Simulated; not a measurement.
# AlPF2: the cost of one run

Method: DFT PBE+D3(BJ), scalar-relativistic, plane waves, PAW.

17 further runs of the same task are left out: 17 set aside as unsound or not needed.

## (1) The starting structure

Symmetry: P3m1, No. 156, trigonal system. The conventional cell has a = 3.723 Å, b = 3.723 Å, c = 32.000 Å, α = 90.00°, β = 90.00°, γ = 120.00°. Al (site symmetry 3m) is surrounded by 1 F at 1.78 Å and 3 P at 2.28 Å. P (site symmetry 3m) is surrounded by 1 F at 1.64 Å and 3 Al at 2.28 Å. Around F (site symmetry 3m) lie 1 Al at 1.78 Å. Around F (site symmetry 3m) lie 1 P at 1.64 Å.

As a file:

```cif
data_structure
_symmetry_space_group_name_H-M 'P 1'
_symmetry_Int_Tables_number 1
_cell_length_a 3.7232
_cell_length_b 3.7232
_cell_length_c 32.0000
_cell_angle_alpha 90.000
_cell_angle_beta 90.000
_cell_angle_gamma 120.000
_cell_volume 384.17
loop_
_atom_site_label
_atom_site_type_symbol
_atom_site_fract_x
_atom_site_fract_y
_atom_site_fract_z
_atom_site_occupancy
Al1 Al 0.33333 0.66667 0.51187 1
P1 P 0.66667 0.33333 0.48812 1
F1 F 0.33333 0.66667 0.56750 1
F2 F 0.66667 0.33333 0.43688 1
```

## (5) Plan of the scan

Atoms count from 1 in the order of the input.

The lattice constant and the thickness of a sheet are varied, nothing relaxed.

First coordinate, lattice constant a of the sheet (both vectors scaled alike): 7 values from 3.774 to 4.171 Å. Second coordinate, thickness: height of F3 above F4, all heights scaled alike: 7 values from 3.773 to 4.298 Å.

Nothing else is relaxed. Points are written as (first, second).

(The set-up runs are not shown.)

## (6) Grid point (3.774 Å, 3.773 Å)

The sheet is isolated along c: the input cuts the Coulomb interaction between periodic copies.

Contents of input.yaml:

```yaml
crystal:
  lattice:
    - [3.774, 0.0, 0.0]
    - [-1.887, 3.2683798739, 0.0]
    - [0.0, 0.0, 32.0]
  atoms:
    - { symbol: Al, position: [0.3333333333, 0.6666666667, 0.5117908201] }
    - { symbol: P, position: [0.6666666667, 0.3333333333, 0.4900455633] }
    - { symbol: F, position: [0.3333333333, 0.6666666667, 0.5602486694] }
    - { symbol: F, position: [0.6666666667, 0.3333333333, 0.4423424194] }
  periodic: [true, true, false]
basis:
  ecutwfc: 420
kpoints:
  mp_grid: { grid: [9, 9, 1] }
hamiltonian:
  xc: pbe
  dispersion: d3bj
scf:
  occupations: { method: gaussian, width: 0.02 }
output:
  forces: true
  stress: true
  eigenvalues: true
```

Command:

```sh
$ dft run input.yaml --threads 1 --pin off --max-ram 3072MiB --backend cpu --events-out ev --progress --plain --runs-dir out
```

**Question.** How long does this run take on 1 thread of Intel Xeon Platinum 8488C (Sapphire Rapids), shared host, and how much memory does it need?

About 8.4 s, with a peak of 0.49 GiB.
